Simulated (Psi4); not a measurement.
**A workflow on MgI2 (SMILES [I][Mg][I])**

Aim: a structure relaxation (B3LYP-D4/def2-SVP), then the harmonic vibrations, then the excited states (TD-B3LYP/def2-SVP) of MgI2. 

The results are computed with Psi4 1.11.

## Step 1: Starting point

The species is MgI2 (3 atoms), meant as a singlet with charge 0. SMILES: `[I][Mg][I]`. Geometry: a GFN2-xTB relaxation, a rough one for these elements and not checked as a minimum. The run starts from this shape.

Bond lengths: Mg1–I2 2.591 Å, Mg1–I3 2.591 Å. Angles: I2–Mg1–I3 179.4°.

## Step 2: A geometry optimisation at B3LYP-D4/def2-SVP (density fitting, core potential) (run 1)

job.inp reads:

```
memory 1.6 GB

molecule system {
  Mg    -0.007760    -0.004480    -0.000090
  I     -0.012950    -0.018580     2.591080
  I      0.020700     0.023060    -2.590990
  units angstrom
}

set geom_maxiter 60

optimize('b3lyp-d4/def2-SVP')
print_variables()
```

On the command line:

```
$ psi4 -n 1 job.inp job.out
```

job.out:

```text
Psi4 1.11 release

gradient() will perform analytic gradient computation.

   => Loading Basis Set <=

    Name: DEF2-SVP
    Role: ORBITAL
    Keyword: BASIS

    !!!  WARNING: ECP capability is in beta. Please check occupations closely.  !!!

   => B3LYP-D4(BJ,EEQ)ATM: Empirical Dispersion <=

        a1 =       0.408680
        a2 =       4.538071
       alp =      16.000000
        s6 =       1.000000
        s8 =       2.029294
        s9 =       1.000000
        ga =       3.000000
        gc =       2.000000
        wf =       6.000000

         ---------------------------------------------------------
                                   SCF
                              RKS Reference
                        1 Threads,   1525 MiB Core
         ---------------------------------------------------------

  ==> Geometry <==

    Molecular point group: cs
    Full point group: Cs

    Geometry (in Angstrom), charge = 0, multiplicity = 1:

       Center              X                  Y                   Z               Mass
    ------------   -----------------  -----------------  -----------------  -----------------
         MG           0.012276108793    -0.000123344799     0.000000000000    23.985041697000
         I            0.023822706708     2.591064489203     0.000000000000   126.904471900000
         I           -0.026142900605    -2.591041176942     0.000000000000   126.904471900000

  Running in cs symmetry.

  Rotational constants: A =   4260.64034  B =      0.00989  C =      0.00989 [cm^-1]
  Rotational constants: A = 127730783.98392  B =    296.56327  C =    296.56259 [MHz]
  Nuclear repulsion =  186.351851141678111

  Charge       = 0
  Multiplicity = 1
  Electrons    = 62
  Nalpha       = 31
  Nbeta        = 31

  ==> Algorithm <==

  SCF Algorithm Type is DF.
  DIIS enabled.
  MOM disabled.
  Fractional occupation disabled.
  Guess Type is SAD.
  Energy threshold   = 1.00e-08
  Density threshold  = 1.00e-08
  Integral threshold = 1.00e-12

  ==> Primary Basis <==

  Basis Set: DEF2-SVP
    Blend: DEF2-SVP
    Number of shells: 28
    Number of basis functions: 70
    Number of Cartesian functions: 75
    Spherical Harmonics?: true
    Max angular momentum: 2

  Core potential: DEF2-SVP
    Number of shells: 8
    Number of ECP primitives: 58
    Number of ECP core electrons: 56
    Max angular momentum: 3

  ==> DFT Potential <==

   => LibXC <=

    Version 7.1.2

   => Composite Functional: B3LYP-D4BJEEQATM <=

    B3LYP-d4bjeeqatm Hyb-GGA Exchange-Correlation Functional

    Deriv               =              1
    GGA                 =           TRUE
    Meta                =          FALSE

    Exchange Hybrid     =           TRUE
    MP2 Hybrid          =          FALSE

   => Exchange Functionals <=

    0.0800   Slater exchange
    0.7200         Becke 88

   => Exact (HF) Exchange <=

    0.2000               HF

   => Correlation Functionals <=

    0.1900   Vosko, Wilk & Nusair (VWN5_RPA)
    0.8100   Lee, Yang & Parr

   => LibXC Density Thresholds  <==

    XC_HYB_GGA_XC_B3LYP:  1.00E-15

   => Molecular Quadrature <=

    Radial Scheme          =       TREUTLER
    Pruning Scheme         =           NONE
    Nuclear Scheme         =       TREUTLER

    Blocking Scheme        =         OCTREE
    BS radius alpha        =              1
    Pruning alpha          =              1
    Radial Points          =             75
    Spherical Points       =            302
    Total Points           =          64215
    Total Blocks           =            615
    Max Points             =            252
    Max Functions          =             66
    Weights Tolerance      =       1.00E-15

   => Loading Basis Set <=

    Name: (DEF2-SVP AUX)
    Role: JKFIT
    Keyword: DF_BASIS_SCF

  ==> Integral Setup <==

  DFHelper Memory: AOs need 0.022 GiB; user supplied 1.025 GiB.
  SCF_SUBTYPE=INCORE selected. In-core MEM_DF algorithm will be used.
  Using in-core AOs.

  ==> MemDFJK: Density-Fitted J/K Matrices <==

    J tasked:                   Yes
    K tasked:                   Yes
    wK tasked:                   No
    Memory [MiB]:              1050
    Algorithm:                 Core
    Schwarz Cutoff:           1E-12
    Mask sparsity (%):       8.1224
    Fitting Condition:        1E-10

   => Auxiliary Basis Set <=

  Basis Set: (DEF2-SVP AUX)
    Blend: DEF2-UNIVERSAL-JKFIT
    Number of shells: 126
    Number of basis functions: 548
    Number of Cartesian functions: 755
    Spherical Harmonics?: true
    Max angular momentum: 5

  Cached 100.0% of DFT collocation blocks in 0.092 [GiB].

  Minimum eigenvalue in the overlap matrix is 1.3648099142E-02.
  Reciprocal condition number of the overlap matrix is 3.7652143540E-03.
    Using symmetric orthogonalization.

  ==> Pre-Iterations <==

  SCF Guess: Superposition of Atomic Densities via on-the-fly atomic UHF (no occupation information).

   -------------------------
    Irrep   Nso     Nmo
   -------------------------
     A'        49      49
     A"        21      21
   -------------------------
    Total      70      70
   -------------------------

  ==> Iterations <==

                           Total Energy        Delta E     RMS |[F,P]|

[... 1 line left out ...]
   @DF-RKS iter   1:  -795.37153562056653   -5.44795e+00   1.41835e-02 ADIIS/DIIS
[... 2 lines left out ...]
   @DF-RKS iter   4:  -795.76360820699631   -1.78533e-02   9.06605e-04 ADIIS/DIIS
[... 2 lines left out ...]
   @DF-RKS iter   7:  -795.76551752662965   -4.84757e-08   9.01483e-07 DIIS
[... 2 lines left out ...]
   @DF-RKS iter  10:  -795.76551752870319   -5.91172e-12   2.40073e-09 DIIS
[... 33 lines left out ...]
  @DF-RKS Final Energy:  -795.76551752870319
[... 5 lines left out ...]
    Two-Electron Energy =                 755.0594297736695353
[... 2 lines left out ...]
    VV10 Nonlocal Energy =                  0.0000000000000000
[... 16 lines left out ...]
 Dipole Y            :          0.0015141           -0.0016957           -0.0001816
[... 120 lines left out ...]
	                                 ==> Convergence Check <==
[... 8 lines left out ...]
	  Convergence Criteria     1.00e-06 *    3.00e-04 *             o    1.20e-03 *             o~
[... 128 lines left out ...]
                           Total Energy        Delta E     RMS |[F,P]|
[... 3 lines left out ...]
   @DF-RKS iter   2:  -795.76592919922075   -1.47614e-05   9.58964e-05 DIIS
[... 2 lines left out ...]
   @DF-RKS iter   5:  -795.76594537465382   -5.26212e-08   3.46254e-07 DIIS
[... 2 lines left out ...]
  Energy and wave function converged.
[... 16 lines left out ...]
    Nuclear Repulsion Energy =            189.4060974447425849
[... 2 lines left out ...]
    DFT Exchange-Correlation Energy =     -49.5293796223353695
[... 2 lines left out ...]
    Total Energy =                       -795.7659453749208751
[... 16 lines left out ...]
 Dipole Z            :          0.0000000            0.0000000            0.0000000
[... 84 lines left out ...]
	Measures of convergence in internal coordinates in au.
[... 70 lines left out ...]
    Weights Tolerance      =       1.00E-15
[... 33 lines left out ...]
   @DF-RKS iter   1:  -795.76595097328914   -8.65614e-04   9.49320e-06 DIIS
[... 2 lines left out ...]
   @DF-RKS iter   4:  -795.76595116847488   -1.67574e-10   2.10282e-07 DIIS
[... 2 lines left out ...]
  Energy and wave function converged.
[... 16 lines left out ...]
    Nuclear Repulsion Energy =            189.1555810144313341
[... 2 lines left out ...]
    DFT Exchange-Correlation Energy =     -49.5285506353840574
[... 2 lines left out ...]
    Total Energy =                       -795.7659511685825464
[... 16 lines left out ...]
 Dipole Z            :          0.0000000            0.0000000            0.0000000
[... 84 lines left out ...]
	Measures of convergence in internal coordinates in au.
[... 70 lines left out ...]
    Weights Tolerance      =       1.00E-15
[... 22 lines left out ...]
   @DF-RKS iter   1:  -795.76595147243017    6.11378e-05   1.09913e-06 DIIS
[... 2 lines left out ...]
   @DF-RKS iter   4:  -795.76595147607247   -3.00133e-11   2.42101e-08 DIIS
[... 2 lines left out ...]
  Energy and wave function converged.
[... 36 lines left out ...]
    Nuclear Repulsion Energy =            189.1729909776573209
[... 2 lines left out ...]
    DFT Exchange-Correlation Energy =     -49.5286087532109178
[... 2 lines left out ...]
    Total Energy =                       -795.7659514760725870
[... 16 lines left out ...]
 Dipole Z            :          0.0000000            0.0000000            0.0000000
[... 17 lines left out ...]
       Center              X                  Y                   Z               Mass
    ------------   -----------------  -----------------  -----------------  -----------------
         MG           0.006590666258    -0.000063508850     0.000000000000    23.985041697000
         I            0.023987574965     2.552434285179     0.000000000000   126.904471900000
         I           -0.025233215900    -2.552422281958     0.000000000000   126.904471900000

  Nuclear repulsion =  189.172990977657321

   => Molecular Quadrature <=

    Radial Scheme          =       TREUTLER
    Pruning Scheme         =           NONE
    Nuclear Scheme         =       TREUTLER

    Blocking Scheme        =         OCTREE
    BS radius alpha        =              1
    Pruning alpha          =              1
    Radial Points          =             75
    Spherical Points       =            302
    Total Points           =          64203
    Total Blocks           =            619
    Max Points             =            256
    Max Functions          =             66
    Weights Tolerance      =       1.00E-15

  -Total Gradient:
     Atom            X                  Y                   Z
    ------   -----------------  -----------------  -----------------
       1        0.000095915289    -0.000000918530     0.000000000000
       2       -0.000061444946    -0.000007432856     0.000000000000
       3       -0.000061290292     0.000008609992     0.000000000000

	total time  =          2 seconds =       0.03 minutes

    			-----------------------------------------

    			 OPTKING 3.0: for geometry optimizations

    			        with contributions from

    			-----------------------------------------

	                            ===> Fragment 1 <==

	 Z (Atomic Numbers)          Masses                          Geom
	      12.000000            23.985042          0.01245455 -0.00012001  0.00000000
	      53.000000            126.904472         0.04532995  4.82340175  0.00000000
	      53.000000            126.904472        -0.04768387 -4.82337907  0.00000000

	 - Coordinate -           - BOHR/RAD -       - ANG/DEG -
	 R(1,2)           =         4.823634           2.552557
	 R(1,3)           =         4.823634           2.552557
	 L(2,1,3)         =         3.135940         179.676151
	 l(2,1,3)         =         3.141593         180.000000

	        --- Internal Coordinate Step in ANG or DEG, aJ/ANG or AJ/DEG ---
	-------------------------------------------------------------------------------
	           Coordinate      Previous         Force          Change          New
	           ----------      --------        ------          ------        ------
	               R(1,2)       2.55256        0.00006        0.00005       2.55260
	               R(1,3)       2.55256        0.00006        0.00005       2.55260
	             L(2,1,3)     179.67615        0.00002        0.31940     179.99555
	             l(2,1,3)     180.00000        0.00000        0.00000     180.00000
	-------------------------------------------------------------------------------

	                                 ==> Convergence Check <==

	Measures of convergence in internal coordinates in au.

	Criteria marked as inactive (o), active & met (*), and active & unmet ( ).

	----------------------------------------------------------------------------------------------
	   Step    Total Energy     Delta E     Max Force     RMS Force      Max Disp      RMS Disp
	----------------------------------------------------------------------------------------------
	  Convergence Criteria     1.00e-06 *    3.00e-04 *             o    1.20e-03 *             o
	----------------------------------------------------------------------------------------------
	     4    -795.76595148   -3.07e-07 *    2.53e-04 *    1.27e-04 o    5.57e-03      2.79e-03 o  ~
	----------------------------------------------------------------------------------------------

Next Geometry in Ang
	Fragment 1 (Ang)

	   Mg   0.0018477009  -0.0000177677  -0.0000000000
	    I   0.0263596097   2.5524686645   0.0000000000
	    I  -0.0228622853  -2.5525024024   0.0000000000

    Final optimized geometry and variables:
    Molecular point group: cs
    Full point group: Cs

    Geometry (in Angstrom), charge = 0, multiplicity = 1:

    MG           0.006590666258    -0.000063508850     0.000000000000
    I            0.023987574965     2.552434285179     0.000000000000
    I           -0.025233215900    -2.552422281958     0.000000000000

  Variable Map:
  ----------------------------------------------------------------------------
  "B3LYP-D4(BJ,EEQ)ATM DISPERSION CORRECTION ENERGY" =>      -0.004367667286
  "CURRENT ENERGY"                                   =>    -795.765951476073
  "CURRENT REFERENCE ENERGY"                         =>    -795.765951476073
  "DD SOLVATION ENERGY"                              =>       0.000000000000
  "DFT FUNCTIONAL TOTAL ENERGY"                      =>    -795.761583808786
  "DFT TOTAL ENERGY"                                 =>    -795.765951476073
  "DFT VV10 ENERGY"                                  =>       0.000000000000
  "DFT XC ENERGY"                                    =>     -49.528608753211
  "DISPERSION CORRECTION ENERGY"                     =>      -0.004367667286
  "GRID ELECTRONS ALPHA"                             =>      30.999996232008
  "GRID ELECTRONS BETA"                              =>      30.999996232008
  "GRID ELECTRONS TOTAL"                             =>      61.999992464016
  "NUCLEAR REPULSION ENERGY"                         =>     189.172990977657
  "ONE-ELECTRON ENERGY"                              =>   -1693.289811159135
  "OPTIMIZATION ITERATIONS"                          =>       4.000000000000
  "PCM POLARIZATION ENERGY"                          =>       0.000000000000
  "PE ENERGY"                                        =>       0.000000000000
  "SCF ITERATION ENERGY"                             =>    -795.765951476073
  "SCF ITERATIONS"                                   =>       6.000000000000
  "SCF TOTAL ENERGY"                                 =>    -795.765951476073
  "TWO-ELECTRON ENERGY"                              =>     757.883845125903
  "XC GRID RADIAL POINTS"                            =>      75.000000000000
  "XC GRID SPHERICAL POINTS"                         =>     302.000000000000
  "XC GRID TOTAL POINTS"                             =>   64203.000000000000

  Array Variable Map:
  ----------------------------------------------------------------------------
  "-D GRADIENT"                                      =>       0.000000159285 ... 0.000000000000 3 by 3
  "B3LYP-D4(BJ,EEQ)ATM DISPERSION CORRECTION GRADIENT" =>       0.000000159285 ... 0.000000000000 3 by 3
  "CURRENT DIPOLE"                                   =>       0.009056671961 ... 0.000000000000 1 by 3
  "CURRENT GRADIENT"                                 =>       0.000095915289 ... 0.000000000000 3 by 3
  "DFT TOTAL GRADIENT"                               =>       0.000095915289 ... 0.000000000000 3 by 3
  "DISPERSION CORRECTION GRADIENT"                   =>       0.000000159285 ... 0.000000000000 3 by 3
  "SCF DIPOLE"                                       =>       0.009056671961 ... 0.000000000000 1 by 3
  "SCF TOTAL ENERGIES"                               =>    -795.766012610204 ... -795.765951476073 1 by 7
  "SCF TOTAL GRADIENT"                               =>       0.000095915289 ... 0.000000000000 3 by 3

    Psi4 run time: 0:00:17.02

[set-up sections that repeat, and orbital energies of the middle runs, are left out above]
```

Standard output:

```text
Optimizer: Optimization complete!
```

It took 18 s on 1 thread of AMD EPYC 7B13 (Zen 3), shared host; peak memory 0.38 GiB.

Step by step:

```
step  energy from the first frame kept (eV)  largest force (eV/Å)
   0                                 0.0000                0.3151
   1                                -0.0116                0.0283
   2                                -0.0118                0.0062
   3                                -0.0118                0.0049
```

After the run. Bond lengths: Mg1–I2 2.553 Å, Mg1–I3 2.553 Å. Angles: I2–Mg1–I3 179.7°.

## Step 3: The harmonic vibrations at B3LYP-D4/def2-SVP (density fitting, core potential) (run 2)

calc.dat reads:

```
memory 1600 MB

molecule geom {
  0 1
  Mg     0.000000     0.000000     0.000000
  I      0.000000     0.000000    -2.552547
  I      0.000000     0.000000     2.552547
  symmetry c1
}

set globals {
  basis                      def2-SVP
  reference                  rks
  t                          298.15
  rotational_symmetry_number 2
}

energy_value, wavefunction = freq("b3lyp-d4", return_wfn=True)
print_variables()
```

On the command line:

```
$ psi4 -n 1 calc.dat calc.out
```

calc.out, cut to the lines that bear on the results:

```text
[...]
    !!!  WARNING: ECP capability is in beta. Please check occupations closely.  !!!
[...]
  Running in c1 symmetry.
[...]
  Nuclear repulsion =  189.173482304684342
[...]
  Multiplicity = 1
[...]
  Nalpha       = 31
  Nbeta        = 31
[...]
    Number of basis functions: 70
[...]
   @DF-RKS iter   1:  -795.37396956649843   -5.39884e+00   1.08039e-02 DIIS/ADIIS
[...]
   @DF-RKS iter   9:  -795.76595209283130   -8.07177e-12   3.48854e-09 DIIS
[...]
  @DF-RKS Final Energy:  -795.76595209283130
   => Energetics <=
    Nuclear Repulsion Energy =            189.1857915788583000
    One-Electron Energy =               -1693.3153755406108303
    Two-Electron Energy =                 757.8966522650044908
    DFT Exchange-Correlation Energy =     -49.5286523283843536
    Empirical Dispersion Energy =          -0.0043680676988499
    VV10 Nonlocal Energy =                  0.0000000000000000
    Total Energy =                       -795.7659520928312986
[...]
  -Total Gradient:
     Atom            X                  Y                   Z
    ------   -----------------  -----------------  -----------------
       1        0.000000000001     0.000000000000    -0.000000002285
       2       -0.000000000149     0.000000000003     0.000037120148
       3        0.000000000149    -0.000000000003    -0.000037117863
[...]
  ==> Harmonic Vibrational Analysis <==
[...]
  Freq [cm^-1]                 93.2040             93.2043             136.5982
[...]
  IR activ [km/mol]            19.6976             19.6961              0.0000
[...]
  Freq [cm^-1]                 455.9177
[...]
  IR activ [km/mol]            120.9964
[...]
  Total E_0, Enthalpy at 0 [K]                                                         -795.76417769 [Eh]
[...]
  Total H, Enthalpy at  298.15 [K]                                                     -795.75845186 [Eh]
[...]
  Total G, Gibbs energy at  298.15 [K]                                                 -795.79356331 [Eh]
[...]
```

Standard output:

```text
Warning: used thermodynamics relations inappropriate for low-frequency modes: ['93.2040' '93.2043' '136.5982' '455.9177']
```

Wall time 58 s (1 thread of AMD EPYC 7B13 (Zen 3), shared host); peak memory 0.36 GiB.

(Continued in part 2 of 2.)
